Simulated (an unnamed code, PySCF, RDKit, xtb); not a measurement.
# Ge2ClF3: from the formula to a structure

Given the formula Ge2ClF3 and nothing else, which arrangement of the atoms is the most stable in the gas at 298.15 K, and what are its properties?

The funnel: GFN2-xTB relaxations, single points with a density functional, relaxations at PBE-D3(BJ)/def2-SVP, harmonic vibrations, and a last energy at a higher level. All values are calculated.

7 further runs of the same task are left out: 7 set aside as unsound or not needed.

**1. Possible bonding patterns**

All bonding patterns within simple valence rules are listed by program: one Lewis structure each, at most two rings and one unusual centre or charged pair. O–O, O–halogen and N–halogen bonds and N–N–N chains are not drawn. That gives 5 candidates.

```tsv
label	SMILES	spin
c209	[F][Ge]([F])([F])[Ge][Cl]	triplet
c247	[F][Ge]([F])([F])[Ge][Cl]	singlet
c690	[F][Ge][Ge]([F])([F])[Cl]	triplet
c851	[F][Ge]([F])=[Ge]([F])[Cl]	singlet
c894	[F][Ge][Ge]([F])([F])[Cl]	singlet
```

Candidates are built by distance geometry, with a force field where one applies, in up to four conformers (letters a to d). 6 starts with atoms placed at random are added, to find patterns that the rules miss.

**2. First filter: tight binding**

All 14 starts are relaxed the same way. One of them, c493 (atoms placed at random), in full:

File start.xyz:

```xyz
6
c493
Cl     0.423240     0.103630    -0.090550
F     -0.987260    -1.518130     0.675240
F     -0.805450     1.662810    -0.833940
F     -1.652760    -0.093190    -0.327430
Ge     0.946010     0.424260     1.835420
Ge     0.497390    -0.160590    -2.002040
```

On the command line:

```console
$ xtb start.xyz --gfn 2 --opt
```

Log, cut to the lines that bear on the results:

```text
* xtb version 6.7.1
[...]
          :  # basis functions                  42          :
[...]
          :  # electrons                        36          :
[...]
          :  Hamiltonian                  GFN2-xTB          :
[...]
          :  net charge                          0          :
          :  unpaired electrons                  0          :
[...]
   *** convergence criteria satisfied after 54 iterations ***
[...]
   *** GEOMETRY OPTIMIZATION CONVERGED AFTER 30 ITERATIONS ***
[...]
   *** convergence criteria satisfied after 3 iterations ***
[...]
         ::                     SUMMARY                     ::
         :::::::::::::::::::::::::::::::::::::::::::::::::::::
         :: total energy             -22.927276902400 Eh    ::
         :: gradient norm              0.000843142254 Eh/a0 ::
         :: HOMO-LUMO gap              4.992807656630 eV    ::
         ::.................................................::
         :: SCC energy               -22.931098915590 Eh    ::
         :: -> isotropic ES           -0.011143275129 Eh    ::
         :: -> anisotropic ES          0.000135591351 Eh    ::
         :: -> anisotropic XC         -0.002054669723 Eh    ::
         :: -> dispersion             -0.005705078405 Eh    ::
         :: repulsion energy           0.003822013189 Eh    ::
         :: add. restraining           0.000000000000 Eh    ::
         :: total charge              -0.000000000000 e     ::
         :::::::::::::::::::::::::::::::::::::::::::::::::::::
[...]
        18        2.0000           -0.4516898             -12.2911 (HOMO)
        19                         -0.2682075              -7.2983 (LUMO)
[...]
          | TOTAL ENERGY              -22.927276902400 Eh   |
          | GRADIENT NORM               0.000843142254 Eh/α |
          | HOMO-LUMO GAP               4.992807656630 eV   |
           -------------------------------------------------
[...]
```

**3. Distinct minima at GFN2-xTB**

14 of the 14 relaxations converged; 3 ended on a minimum already found. 11 distinct structures remain:

```tsv
label	start	SMILES after	spin	energy (kcal/mol)	note
c493	random	[F][Ge]1[F][Ge]([F])[Cl]1 ‡	singlet	0.0	
c175	random	[F][Ge]1[F][Ge]([F])[Cl]1 ‡	singlet	0.1	
c894a	drawn	[F][Ge]([F])[F][Ge][Cl] ‡	singlet	0.8	bonds changed
c851a	drawn	[F][Ge]([F])[F][Ge][Cl] ‡	singlet	1.5	bonds changed
c851b	drawn	[F][Ge][Cl].[F][Ge][F] ‡	singlet	1.7	fell apart
c910	random	[F][Ge][Cl][Ge]([F])[F] ‡	singlet	1.7	
c800	random	[F][Ge][Cl][Ge]([F])[F] ‡	singlet	1.9	
c622	random	[F][Ge][Cl].[F][Ge][F] ‡	singlet	11.1	fell apart
c247a	drawn	[F][Ge]([F])([F])[Ge][Cl]	singlet	51.6	
c690a	drawn	[F][Ge].[F][Ge]([F])[Cl]	triplet	100.5	loosely bound
c209a	drawn	[F][Ge]([F])([F])[Ge][Cl]	triplet	114.1
```

‡ marks the bonded skeleton alone, with all bonds drawn single: no Lewis structure was assigned that passes a check against the bond lengths.

GFN2-xTB has no spin polarisation, so it can't rank spin states and is rough for open shells.

**4. Second filter: single points**

A choice of the minima (the low ones first, few conformers of a pattern, up to a cap) and the lowest that fell apart get a single point at r2SCAN-D4/def2-SVP on the tight-binding geometry, and one at HF/STO-3G for comparison. The lowest singlets are also tried as triplets at the same geometry (label ending in t). The first, c493:

File input.yaml:

```yaml
crystal:
  periodic: [false, false, false]
  atoms:
    - {symbol: Cl, position_ang: [1.264839, 0.319325, -0.113411]}
    - {symbol: F, position_ang: [0.006426, -1.938320, 1.565047]}
    - {symbol: F, position_ang: [-0.659032, 2.073300, -1.774507]}
    - {symbol: F, position_ang: [-1.538712, -0.169248, -0.155362]}
    - {symbol: Ge, position_ang: [-0.312181, -0.162652, 1.646903]}
    - {symbol: Ge, position_ang: [-0.340170, 0.296385, -1.911971]}
basis:
  gaussian:
    orbitals: def2-SVP
hamiltonian:
  xc: r2scan
  dispersion: d4
scf:
  lower_state_search: off
output: {orbitals: {seedname: orbitals}}
```

On the command line:

```console
$ dft run input.yaml --threads 2 --pin off --max-ram 4350MiB --events-out events.jsonl --progress --plain --runs-dir runs
```

Log, cut to the lines that bear on the results:

```text
Warning: RAYON_NUM_THREADS=2 ignored (pool sized by the plan → 2); use --threads N
Functional definition: r2SCAN
  name "r2SCAN"
[...]
1341 factors; their error is unknown
[...]
mean field -133685.15686165 eV, -4912.8388996117 hartree, gradient 3.6e-6 eV, S^2 0.000000; 0 other end points of the search recorded, 0 dependent functions left out
reference -133685.15687131 eV, -4912.8388999668 hartree; 54, 54 occupied and 70, 70 virtual orbitals, 1341 factors
Total energy: -133685.20605166 eV, -4912.8407073114 hartree
Checks for a lower state left out: stability, starts, cluster_reference, orbital_swaps, neighbouring_geometries, increment
```

Run time: 1.3 s. Hardware: 2 threads of Intel Xeon 6975P-C (Granite Rapids), shared host.

Relative energies in kcal/mol, each column from its lowest structure that stays in one piece:

```tsv
label	SMILES	spin	GFN2-xTB	HF/STO-3G	r2SCAN-D4/def2-SVP
c493	[F][Ge]1[F][Ge]([F])[Cl]1 ‡	singlet	0.0	0.0	0.0
c175	[F][Ge]1[F][Ge]([F])[Cl]1 ‡	singlet	0.1	0.6	0.0
c894a	[F][Ge]([F])[F][Ge][Cl] ‡	singlet	0.8	14.9	2.4
c910	[F][Ge][Cl][Ge]([F])[F] ‡	singlet	1.7	6.9	2.6
c851a	[F][Ge]([F])[F][Ge][Cl] ‡	singlet	1.5	20.8	4.7
c851b	[F][Ge][Cl].[F][Ge][F] ‡	singlet	1.7	24.5	7.3
c800	[F][Ge][Cl][Ge]([F])[F] ‡	singlet	1.9	19.4	7.8
c894at	[F][Ge]([F])[F][Ge][Cl] ‡	triplet	–	–	88.1
c493t	[F][Ge]1[F][Ge]([F])[Cl]1 ‡	triplet	–	–	89.6
c175t	[F][Ge]1[F][Ge]([F])[Cl]1 ‡	triplet	–	–	89.7
```

‡ marks the bonded skeleton alone, with all bonds drawn single: no Lewis structure was assigned that passes a check against the bond lengths.

**5. A second chance for lost patterns**

Some ordinary bonding patterns rearranged or fell apart under GFN2-xTB. Their starts are relaxed at r2SCAN-D4/def2-SVP instead (label ending in r). The first, c851ar:

File input.yaml:

```yaml
basis:
  gaussian: {orbitals: def2-SVP}
crystal:
  periodic: [false, false, false]
  atoms:
    - {symbol: Cl, position_ang: [-3.183579, 0.539052, -3.982916]}
    - {symbol: F, position_ang: [-0.060819, 3.310153, -4.143077]}
    - {symbol: F, position_ang: [0.965409, 1.870372, -2.115781]}
    - {symbol: F, position_ang: [-2.419074, 1.170032, -0.585571]}
    - {symbol: Ge, position_ang: [-0.666537, 2.565336, -2.766710]}
    - {symbol: Ge, position_ang: [-2.327652, 1.773220, -2.206039]}
hamiltonian: {xc: {name: r2SCAN}, dispersion: d4}
scf: {lower_state_search: off}
relax: {f_tol: 0.01}
output: {orbitals: {seedname: orbitals}}
```

On the command line:

```console
$ dft run input.yaml --threads 2 --pin off --max-ram 4350MiB --events-out events.jsonl --progress --plain --runs-dir runs
```

Log, cut to the lines that bear on the results:

```text
Warning: RAYON_NUM_THREADS=2 ignored (pool sized by the plan → 2); use --threads N
[...]
Functional definition: r2SCAN
  name "r2SCAN"
[...]
1341 factors; their error is unknown
[...]
mean field -133679.57614182 eV, -4912.6338119408 hartree, gradient 4.3e-6 eV, S^2 0.000000; 0 other end points of the search recorded, 0 dependent functions left out
[...]
reference -133679.57615008 eV, -4912.6338122443 hartree; 54, 54 occupied and 70, 70 virtual orbitals, 1341 factors
[...]
Atom 2 at     0.984878     2.795759    -1.832580 Å, force     0.000645    -0.001024     0.000375 eV/Å
Atom 3 at    -2.506538     0.570107    -0.893999 Å, force    -0.000603     0.000151     0.001728 eV/Å
Atom 4 at     0.039858     1.959200    -3.037104 Å, force     0.004036     0.004566    -0.001153 eV/Å
Atom 5 at    -2.523337     1.831679    -2.103939 Å, force    -0.002735    -0.002883    -0.000121 eV/Å
Dipole moment:    -0.036741    -0.046614    -0.008337 e Å
Checks for a lower state left out: stability, starts, cluster_reference, orbital_swaps, neighbouring_geometries, increment
```

Wall time 26 s (2 threads of Intel Xeon 6975P-C (Granite Rapids), shared host).

Energies at r2SCAN-D4/def2-SVP after that relaxation, from the lowest structure of the screen (which was not relaxed at this level):

```tsv
label	SMILES	spin	energy (kcal/mol)
c851ar	[F][Ge]([F])[Ge]([F])[Cl] ‡	singlet	9.8
```

‡ marks the bonded skeleton alone, with all bonds drawn single: no Lewis structure was assigned that passes a check against the bond lengths.

**6. Relaxing the best candidates**

6 candidates are relaxed at PBE-D3(BJ)/def2-SVP (chosen among the lowest in one piece). The first, c493:

File input.yaml:

```yaml
crystal:
  periodic: [false, false, false]
  atoms:
    - {symbol: Cl, position_ang: [1.264839, 0.319325, -0.113411]}
    - {symbol: F, position_ang: [0.006426, -1.938320, 1.565047]}
    - {symbol: F, position_ang: [-0.659032, 2.073300, -1.774507]}
    - {symbol: F, position_ang: [-1.538712, -0.169248, -0.155362]}
    - {symbol: Ge, position_ang: [-0.312181, -0.162652, 1.646903]}
    - {symbol: Ge, position_ang: [-0.340170, 0.296385, -1.911971]}
basis:
  gaussian: {orbitals: def2-SVP}
hamiltonian: {xc: pbe, dispersion: d3bj}
scf: {lower_state_search: "off"}
relax: {f_tol: 0.003}
```

On the command line:

```console
$ dft run input.yaml --threads 2 --pin off --max-ram 4350MiB --events-out events.jsonl --progress --plain --runs-dir runs
```

Log, cut to the lines that bear on the results:

```text
Warning: RAYON_NUM_THREADS=2 ignored (pool sized by the plan → 2); use --threads N
[...]
Functional definition: PBE
  name "PBE"
[...]
1341 factors; their error is unknown
[...]
mean field -133660.13109221 eV, -4911.9192195478 hartree, gradient 3.6e-6 eV, S^2 0.000000; 0 other end points of the search recorded, 0 dependent functions left out
[...]
reference -133660.13112576 eV, -4911.9192207807 hartree; 54, 54 occupied and 70, 70 virtual orbitals, 1341 factors
[...]
Atom 2 at    -0.798706     1.998957    -1.306130 Å, force    -0.001990    -0.000432    -0.000654 eV/Å
Atom 3 at    -1.365598    -0.428544    -0.366978 Å, force    -0.000055     0.000368    -0.001488 eV/Å
Atom 4 at    -0.411562     0.002435     1.352398 Å, force     0.000781     0.000548     0.001044 eV/Å
Atom 5 at    -0.354261     0.377755    -1.887964 Å, force    -0.000424     0.000585     0.001076 eV/Å
Dipole moment:    -0.091541     0.091680    -0.141860 e Å
Checks for a lower state left out: stability, starts, cluster_reference, orbital_swaps, neighbouring_geometries, increment
```

Wall time 22 s (2 threads of Intel Xeon 6975P-C (Granite Rapids), shared host).

Energy change by step (eV): 0.0000, -0.2824, -0.3573, -0.3863, -0.3875, -0.3876, -0.3876, -0.3876, -0.3878, -0.3878, -0.3880, -0.3881, -0.3882, -0.3884, -0.3888, -0.3902, -0.3873, -0.3904, -0.3916, -0.3910, -0.3922, -0.3922, -0.3923, -0.3923, -0.3923, -0.3923.

After the run. Bond lengths: Cl1–Ge5 2.520 Å, F2–Ge5 1.769 Å, F4–Ge5 2.013 Å, Cl1–Ge6 2.481 Å, F3–Ge6 1.779 Å, F4–Ge6 1.997 Å. Angles: Cl1–Ge5–F2 95.5°, Cl1–Ge5–F4 80.1°, F2–Ge5–F4 92.5°, Ge5–Cl1–Ge6 81.4°, Ge5–F4–Ge6 108.9°, Cl1–Ge6–F3 92.8°, Cl1–Ge6–F4 81.4°, F3–Ge6–F4 89.6°.

**7. After refinement**

```tsv
label	spin	r2SCAN-D4/def2-SVP (kcal/mol)	PBE-D3(BJ)/def2-SVP, relaxed (kcal/mol)	time	note
c894a	singlet	2.4	0.0	14 s	rearranged to [F][Ge]1[F][Ge]([Cl])[F]1 ‡
c851a	singlet	4.7	1.2	7.8 s	rearranged to [F][Ge]1[F][Ge]([Cl])[F]1 ‡
c493	singlet	0.0	2.6	22 s	
c175	singlet	0.0	2.6	11 s	same minimum as c493
c910	singlet	2.6	3.4	8.7 s	rearranged to [F][Ge]1[F][Ge]([F])[Cl]1 ‡
c800	singlet	7.8	3.4	11 s	same minimum as c910
```

‡ marks the bonded skeleton alone, with all bonds drawn single: no Lewis structure was assigned that passes a check against the bond lengths.

c894a: Bond lengths: F2–Ge5 1.769 Å, F3–Ge5 2.013 Å, F4–Ge5 2.013 Å, Cl1–Ge6 2.222 Å, F3–Ge6 2.007 Å, F4–Ge6 2.006 Å. Angles: F2–Ge5–F3 92.1°, F2–Ge5–F4 92.1°, F3–Ge5–F4 76.2°, Ge5–F3–Ge6 103.5°, Ge5–F4–Ge6 103.5°, Cl1–Ge6–F3 93.8°, Cl1–Ge6–F4 93.8°, F3–Ge6–F4 76.5°.

c851a: Bond lengths: F2–Ge5 2.012 Å, F3–Ge5 1.764 Å, F4–Ge5 2.012 Å, Cl1–Ge6 2.207 Å, F2–Ge6 2.016 Å, F4–Ge6 2.016 Å. Angles: F2–Ge5–F3 93.8°, F2–Ge5–F4 75.9°, F3–Ge5–F4 93.8°, Ge5–F2–Ge6 104.1°, Ge5–F4–Ge6 104.1°, Cl1–Ge6–F2 96.3°, Cl1–Ge6–F4 96.3°, F2–Ge6–F4 75.7°.

c493: Bond lengths: Cl1–Ge5 2.520 Å, F2–Ge5 1.769 Å, F4–Ge5 2.013 Å, Cl1–Ge6 2.481 Å, F3–Ge6 1.779 Å, F4–Ge6 1.997 Å. Angles: Cl1–Ge5–F2 95.5°, Cl1–Ge5–F4 80.1°, F2–Ge5–F4 92.5°, Ge5–Cl1–Ge6 81.4°, Ge5–F4–Ge6 108.9°, Cl1–Ge6–F3 92.8°, Cl1–Ge6–F4 81.4°, F3–Ge6–F4 89.6°.

c175: Bond lengths: Cl1–Ge5 2.520 Å, F3–Ge5 1.769 Å, F4–Ge5 2.013 Å, Cl1–Ge6 2.481 Å, F2–Ge6 1.779 Å, F4–Ge6 1.996 Å. Angles: Cl1–Ge5–F3 95.5°, Cl1–Ge5–F4 80.1°, F3–Ge5–F4 92.5°, Ge5–Cl1–Ge6 81.4°, Ge5–F4–Ge6 108.9°, Cl1–Ge6–F2 92.9°, Cl1–Ge6–F4 81.4°, F2–Ge6–F4 89.6°.

**8. Are they minima? Harmonic frequencies**

The lowest few in one piece go on as finalists. Harmonic vibrations at PBE-D3(BJ)/def2-SVP test each finalist and give the zero-point energy and the thermal terms. The first, c894a:

File input.yaml:

```yaml
crystal:
  periodic: [false, false, false]
  atoms:
    - {symbol: Cl, position_ang: [2.615302, 1.830428, -2.210911]}
    - {symbol: F, position_ang: [3.946490, -3.239396, -2.259348]}
    - {symbol: F, position_ang: [3.171666, -0.954528, -0.987063]}
    - {symbol: F, position_ang: [3.070728, -0.957175, -3.469723]}
    - {symbol: Ge, position_ang: [4.573316, -1.585391, -2.286684]}
    - {symbol: Ge, position_ang: [1.734673, -0.209592, -2.172909]}
basis:
  gaussian: {orbitals: def2-SVP}
phonons: {}
hamiltonian: {xc: pbe, dispersion: d3bj}
scf: {lower_state_search: "off"}
```

On the command line:

```console
$ dft run input.yaml --threads 2 --pin off --max-ram 4350MiB --events-out events.jsonl --progress --plain --runs-dir runs
```

Log, cut to the lines that bear on the results:

```text
Warning: RAYON_NUM_THREADS=2 ignored (pool sized by the plan → 2); use --threads N
Functional definition: PBE
  name "PBE"
[...]
1341 factors; their error is unknown
[...]
mean field -133660.64133770 eV, -4911.9379707239 hartree, gradient 3.0e-6 eV, S^2 0.000000; 0 other end points of the search recorded, 0 dependent functions left out
[...]
reference -133660.64137143 eV, -4911.9379719635 hartree; 54, 54 occupied and 70, 70 virtual orbitals, 1341 factors
[...]
Atom 4 at     4.573316    -1.585391    -2.286684 Å, force    -0.001612    -0.001389     0.000034 eV/Å
Atom 5 at     1.734673    -0.209592    -2.172909 Å, force     0.001393    -0.000046     0.000207 eV/Å
Dipole moment:     0.010843    -0.014331    -0.000450 e Å
Vibrations: 19.64 101.27 119.35 189.48 221.06 250.53 254.38 368.72 376.46 418.99 435.24 669.42 cm⁻¹, zero-point energy 0.212295 eV
Checks for a lower state left out: stability, starts, cluster_reference, orbital_swaps, neighbouring_geometries, increment
```

Run time: 28 s. Hardware: 2 threads of Intel Xeon 6975P-C (Granite Rapids), shared host.

**9. Thermal terms of the finalists**

At 298.15 K and 1 atm, ideal gas, rigid rotor and harmonic oscillator:

```tsv
label	SMILES	spin	point group	lowest mode (cm⁻¹)	zero-point (kcal/mol)	G − E (kcal/mol)
c894a	[F][Ge]1[F][Ge]([Cl])[F]1 ‡	singlet	Cs	20	4.9	-18.1
c851a	[F][Ge]1[F][Ge]([Cl])[F]1 ‡	singlet	Cs	55	4.9	-17.6
c493	[F][Ge]1[F][Ge]([F])[Cl]1 ‡	singlet	C1	30	4.9	-18.5
c910	[F][Ge]1[F][Ge]([F])[Cl]1 ‡	singlet	Cs	39	4.8	-18.0
```

Chiral structures get −RT ln 2 for their mirror image.

‡ marks the bonded skeleton alone, with all bonds drawn single: no Lewis structure was assigned that passes a check against the bond lengths.

**10. The final energy**

Each finalist gets a single point at CCSD(T)/def2-SVP + MP2/def2-TZVPP - MP2/def2-SVP.

c894a, CCSD(T)/def2-SVP:

File input.yaml:

```yaml
crystal:
  periodic: [false, false, false]
  atoms:
    - symbol: Cl
      position_ang: [2.615302, 1.830428, -2.210911]
    - symbol: F
      position_ang: [3.946490, -3.239396, -2.259348]
    - symbol: F
      position_ang: [3.171666, -0.954528, -0.987063]
    - symbol: F
      position_ang: [3.070728, -0.957175, -3.469723]
    - symbol: Ge
      position_ang: [4.573316, -1.585391, -2.286684]
    - symbol: Ge
      position_ang: [1.734673, -0.209592, -2.172909]
basis:
  gaussian:
    orbitals: def2-SVP
correlation:
  method: ccsd_t
  frozen_orbitals: {F: 1, Cl: 5, Ge: 9}
```

On the command line:

```console
$ dft run input.yaml --threads 2 --pin off --max-ram 4350MiB --events-out events.jsonl --progress --plain --runs-dir runs
```

Log, cut to the lines that bear on the results:

```text
Warning: RAYON_NUM_THREADS=2 ignored (pool sized by the plan → 2); use --threads N
Functional definition: HF
  name "HF"
[...]
1162 factors; integrals over basis functions are off by at most 5.1e-4 eV
[...]
mean field -133548.42061372 eV, -4907.8139351833 hartree, gradient 7.8e-6 eV, S^2 0.000000; 0 other end points of the search recorded, 0 dependent functions left out
26 core orbitals not correlated: weight in the atoms' cores, before any rotation towards them, 1.000 or more for the frozen orbitals, at most 0.000 for the correlated occupied ones
reference -133548.42061372 eV, -4907.8139351833 hartree; 28, 28 occupied and 70, 70 virtual orbitals, 1162 factors
second order -30.24075644 eV of doubles, -0.00000000 eV of singles
cycle   1  -29.51384222 eV  change    7.3e-1 eV  update   1.5e-1
[...]
cycle   9  -30.47734597 eV  change   -2.1e-5 eV  update   3.6e-5
perturbative correction -0.72574900 eV, -0.0266707838 hartree
Total energy: -133579.62370869 eV, -4908.9606277733 hartree
```

Run time: 14 s. Hardware: 2 threads of Intel Xeon 6975P-C (Granite Rapids), shared host; peak memory 0.7 GiB.

**11. c894a at MP2/def2-TZVPP**

File input.yaml:

```yaml
crystal:
  periodic: [false, false, false]
  atoms:
    - {symbol: Cl, position_ang: [2.615302, 1.830428, -2.210911]}
    - {symbol: F, position_ang: [3.946490, -3.239396, -2.259348]}
    - {symbol: F, position_ang: [3.171666, -0.954528, -0.987063]}
    - {symbol: F, position_ang: [3.070728, -0.957175, -3.469723]}
    - {symbol: Ge, position_ang: [4.573316, -1.585391, -2.286684]}
    - {symbol: Ge, position_ang: [1.734673, -0.209592, -2.172909]}
basis:
  gaussian: {orbitals: def2-TZVPP}
correlation: {method: mp2, frozen_orbitals: {F: 1, Cl: 5, Ge: 9}}
```

On the command line:

```console
$ dft run input.yaml --threads 2 --pin off --max-ram 4350MiB --events-out events.jsonl --progress --plain --runs-dir runs
```

Log, cut to the lines that bear on the results:

```text
Warning: RAYON_NUM_THREADS=2 ignored (pool sized by the plan → 2); use --threads N
Functional definition: HF
  name "HF"
[...]
1528 factors; integrals over basis functions are off by at most 7.8e-4 eV
[...]
mean field -133577.49867719 eV, -4908.8825343060 hartree, gradient 2.0e-6 eV, S^2 0.000000; 0 other end points of the search recorded, 0 dependent functions left out
26 core orbitals not correlated: weight in the atoms' cores, before any rotation towards them, 1.000 or more for the frozen orbitals, at most 0.000 for the correlated occupied ones
reference -133577.49867719 eV, -4908.8825343060 hartree; 28, 28 occupied and 177, 177 virtual orbitals, 1528 factors
second order -38.22360541 eV of doubles, -0.00000000 eV of singles
Total energy: -133615.72228260 eV, -4910.2872258961 hartree
```

It took 5.4 s on 2 threads of Intel Xeon 6975P-C (Granite Rapids), shared host; peak memory 0.68 GiB.

**12. c851a at CCSD(T)/def2-SVP**

File input.yaml:

```yaml
basis:
  gaussian: {orbitals: def2-SVP}
crystal:
  periodic: [false, false, false]
  atoms:
    - {symbol: Cl, position_ang: [-1.955262, 0.308855, -4.323762]}
    - {symbol: F, position_ang: [-1.434238, 3.178898, -3.137691]}
    - {symbol: F, position_ang: [0.752173, 1.670195, -2.379532]}
    - {symbol: F, position_ang: [-1.821174, 1.462240, -1.396776]}
    - {symbol: Ge, position_ang: [-0.309479, 2.784076, -1.517186]}
    - {symbol: Ge, position_ang: [-2.924272, 1.823902, -3.045148]}
correlation: {method: ccsd_t, frozen_orbitals: {F: 1, Cl: 5, Ge: 9}}
```

On the command line:

```console
$ dft run input.yaml --threads 2 --pin off --max-ram 4350MiB --events-out events.jsonl --progress --plain --runs-dir runs
```

Log, cut to the lines that bear on the results:

```text
Warning: RAYON_NUM_THREADS=2 ignored (pool sized by the plan → 2); use --threads N
Functional definition: HF
  name "HF"
[...]
1166 factors; integrals over basis functions are off by at most 4.5e-4 eV
[...]
mean field -133548.33212577 eV, -4907.8106833114 hartree, gradient 1.6e-6 eV, S^2 0.000000; 0 other end points of the search recorded, 0 dependent functions left out
26 core orbitals not correlated: weight in the atoms' cores, before any rotation towards them, 1.000 or more for the frozen orbitals, at most 0.000 for the correlated occupied ones
reference -133548.33212577 eV, -4907.8106833114 hartree; 28, 28 occupied and 70, 70 virtual orbitals, 1166 factors
second order -30.27670014 eV of doubles, -0.00000000 eV of singles
cycle   1  -29.53534241 eV  change    7.4e-1 eV  update   1.5e-1
[...]
cycle   9  -30.50411752 eV  change   -2.5e-5 eV  update   3.8e-5
perturbative correction -0.73223659 eV, -0.0269091985 hartree
Total energy: -133579.56847989 eV, -4908.9585981524 hartree
```

Run time: 14 s. Hardware: 2 threads of Intel Xeon 6975P-C (Granite Rapids), shared host; peak memory 0.7 GiB.

(Continued in part 2 of 2.)
